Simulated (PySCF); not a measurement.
# isohexylamine (C₆H₁₅N): runs on many settings, part 3 of 3

PySCF 2.14.0. Atoms count from 0.

## 6. Shielding tensors: OLYP/pcSseg-1

What the job is given:

```
{"job": {"kind": "nmr", "xc": "OLYP", "basis": "pcSseg-1", "pop": true}, "charge": 0, "multiplicity": 1}
C     -2.175801     1.081343    -1.092087
C     -1.427758    -0.046158    -0.382327
C     -1.933719    -0.176686     1.052363
C      0.079373     0.222092    -0.436847
C      0.934658    -0.948894     0.040053
C      2.425462    -0.661922    -0.132926
N      2.814303     0.497994     0.654268
H     -3.247831     0.896846    -1.084159
H     -1.850950     1.168550    -2.126475
H     -1.986962     2.029520    -0.593149
H     -1.632117    -0.985219    -0.910460
H     -1.468456    -1.017999     1.558836
H     -3.010599    -0.332548     1.060400
H     -1.715034     0.729642     1.613083
H      0.354735     0.447779    -1.469587
H      0.318572     1.099432     0.165019
H      0.739500    -1.150533     1.094918
H      0.681572    -1.847977    -0.526745
H      2.996111    -1.571221     0.128655
H      2.633686    -0.428698    -1.181159
H      3.799872     0.698521     0.525773
H      2.660974     0.315521     1.640919
```

Method: GIAO OLYP/pcSseg-1 NMR shielding, non-relativistic, gas phase.

Standard output:

```text
coarse grid: 16880 points
cycle   1  E = -292.0691621022  dE =  2.832e-01  |g| = 7.157e-01  |ddm| = 3.924e+00
cycle   2  E = -291.8442644107  dE =  2.249e-01  |g| = 1.172e+00  |ddm| = 2.144e+00
cycle   3  E = -292.2110279089  dE = -3.668e-01  |g| = 7.881e-02  |ddm| = 1.430e+00
cycle   4  E = -292.2121884822  dE = -1.161e-03  |g| = 3.630e-02  |ddm| = 1.035e-01
cycle   5  E = -292.2124712140  dE = -2.827e-04  |g| = 8.165e-03  |ddm| = 3.328e-02
cycle   6  E = -292.2124844202  dE = -1.321e-05  |g| = 2.454e-03  |ddm| = 8.631e-03
cycle   7  E = -292.2124857425  dE = -1.322e-06  |g| = 7.483e-04  |ddm| = 3.005e-03
final grid: 158824 points
cycle   8  E = -292.2374228775  dE = -1.275e-04  |g| = 1.413e-02  |ddm| = 5.526e-02
cycle   9  E = -292.2373466047  dE =  7.627e-05  |g| = 2.218e-02  |ddm| = 3.727e-02
cycle  10  E = -292.2374779177  dE = -1.313e-04  |g| = 1.101e-03  |ddm| = 2.253e-02
cycle  11  E = -292.2374781601  dE = -2.424e-07  |g| = 4.652e-04  |ddm| = 1.549e-03
cycle  12  E = -292.2374782067  dE = -4.660e-08  |g| = 1.038e-04  |ddm| = 4.175e-04
cycle  13  E = -292.2374782089  dE = -2.218e-09  |g| = 2.968e-05  |ddm| = 1.283e-04
cycle  14  E = -292.2374782091  dE = -1.944e-10  |g| = 9.004e-06  |ddm| = 3.317e-05
converged SCF energy = -292.2374782091

GIAO shielding tensors (ppm)
atom      isotropic    diamagn.    paramagn.     s11        s22        s33       span
  0 C      155.912     245.739     -89.827    135.128    148.043    184.567     49.439
  1 C      147.407     245.905     -98.498    138.458    148.921    154.841     16.383
  2 C      160.365     247.153     -86.788    144.146    153.507    183.441     39.294
  3 C      140.946     249.323    -108.378    118.226    140.741    163.869     45.643
  4 C      146.456     247.125    -100.669    129.442    148.926    160.999     31.557
  5 C      132.665     244.074    -111.410    117.984    132.449    147.562     29.579
  6 N      219.207     311.707     -92.500    178.198    237.245    242.179     63.981
  7 H       30.612      29.033       1.579     26.469     28.220     37.147     10.678
  8 H       30.612      30.297       0.315     26.489     28.549     36.797     10.308
  9 H       30.944      30.527       0.418     28.038     29.179     35.616      7.578
 10 H       30.289      33.204      -2.915     27.259     28.955     34.653      7.394
 11 H       30.328      31.980      -1.652     25.283     29.998     35.704     10.421
 12 H       30.755      29.953       0.802     26.711     28.425     37.128     10.417
 13 H       31.359      31.673      -0.314     28.483     29.340     36.254      7.771
 14 H       30.550      34.538      -3.988     25.373     32.017     34.260      8.888
 15 H       29.636      33.975      -4.339     24.825     30.884     33.198      8.373
 16 H       30.160      33.627      -3.467     25.574     31.500     33.405      7.832
 17 H       30.415      32.574      -2.159     25.968     30.272     35.003      9.035
 18 H       27.934      28.373      -0.439     22.111     27.536     34.157     12.046
 19 H       29.015      30.339      -1.323     25.348     28.238     33.460      8.111
 20 H       30.952      28.432       2.521     23.683     28.343     40.831     17.148
 21 H       31.930      31.268       0.663     25.502     31.013     39.277     13.775
```

Wall time 48 s (1 thread of Arm Neoverse V1, shared host); peak memory 0.73 GiB.

Key values: δ C5 50.7, C3 42.4, C4 36.9, C1 35.9, H18 3.27, H14 1.65 ppm (means over like atoms).

## 7. Run by run: spin-spin couplings

Couplings (Hz), each a mean over the pairs like the one named, with basis size and wall time:

```
                              run  C5–H18  C1–H10  C3–H14  C4–H16  C0–H7  N6–H20  C4–C5  functions  time
                    B97-D/6-31G-J   126.4   122.3   123.1   120.7  120.0   -59.4   34.4        144  32 s
PBE0/cc-pVDZ in dimethylsulfoxide   139.7   137.9   134.2   135.7  129.1   -65.4   52.8        173  58 s
```

## 8. Comparing the runs: NMR shifts

Shifts (ppm) of some atoms, chosen among heavy atoms and hydrogens apart, means over like atoms, with basis size and wall time:

```
          run    C5    C3    C4    C0   H18   H10    N6  functions  time
 PBE0/pcseg-1  49.8  43.1  37.9  26.5  3.08  1.27  35.8        173  23 s
OLYP/pcSseg-1  50.7  42.4  36.9  25.2  3.27  1.45  47.8        194  48 s
```

## 9. Outcome

This closing draws on all 3 parts.

| quantity | value |
| --- | --- |
| largest coupling of the table (B97-D/6-31G-J) | 1J(C,H) C5–H18, 126.4 Hz (mean over like pairs) |
| 13C shifts against TMS (PBE0/pcseg-1, means over atoms taken as alike) | 49.8, 43.1, 37.9, 36.3, 26.5 ppm |
| 1H shifts against TMS (PBE0/pcseg-1, means over atoms taken as alike) | 3.08, 1.58, 1.35, 1.27, 1.01, 0.21 ppm |
| 15N shifts against NH3 (PBE0/pcseg-1) | 35.8 ppm |
| range of J(C5,H18), mean over like pairs | 126.4 to 139.7 Hz |
| range of the shift of N6 | 35.8 to 47.8 ppm |
| property runs in this session | 5, of which 1 failed and 0 gave unsound results |

In words: Single values in the summary come from the first sound run of each kind (B97-D/6-31G-J; PBE0/pcseg-1), which need not be the best level. Of the pairs tabulated at B97-D/6-31G-J, C5–H18 (mean over like pairs) couples most strongly (126.4 Hz; Fermi contact 124.7 Hz). Couplings across rotatable bonds belong to this one conformer; where others are populated, the observed values are averages, and the simulated multiplets take (2 J gauche + J anti)/3 across rotating chain bonds. At PBE0/pcseg-1: The widest tensor belongs to N6: span 64 ppm, with a paramagnetic part of -79 ppm. The coupling C5–H18, as a mean over pairs of its kind, runs from 126.4 Hz (B97-D/6-31G-J) to 139.7 Hz (PBE0/cc-pVDZ in dimethylsulfoxide). In ppm, N6 moves most: its shift spreads over 12.0 ppm, from 35.8 (PBE0/pcseg-1) to 47.8 (OLYP/pcSseg-1). Couplings from bases without tight functions are rough.
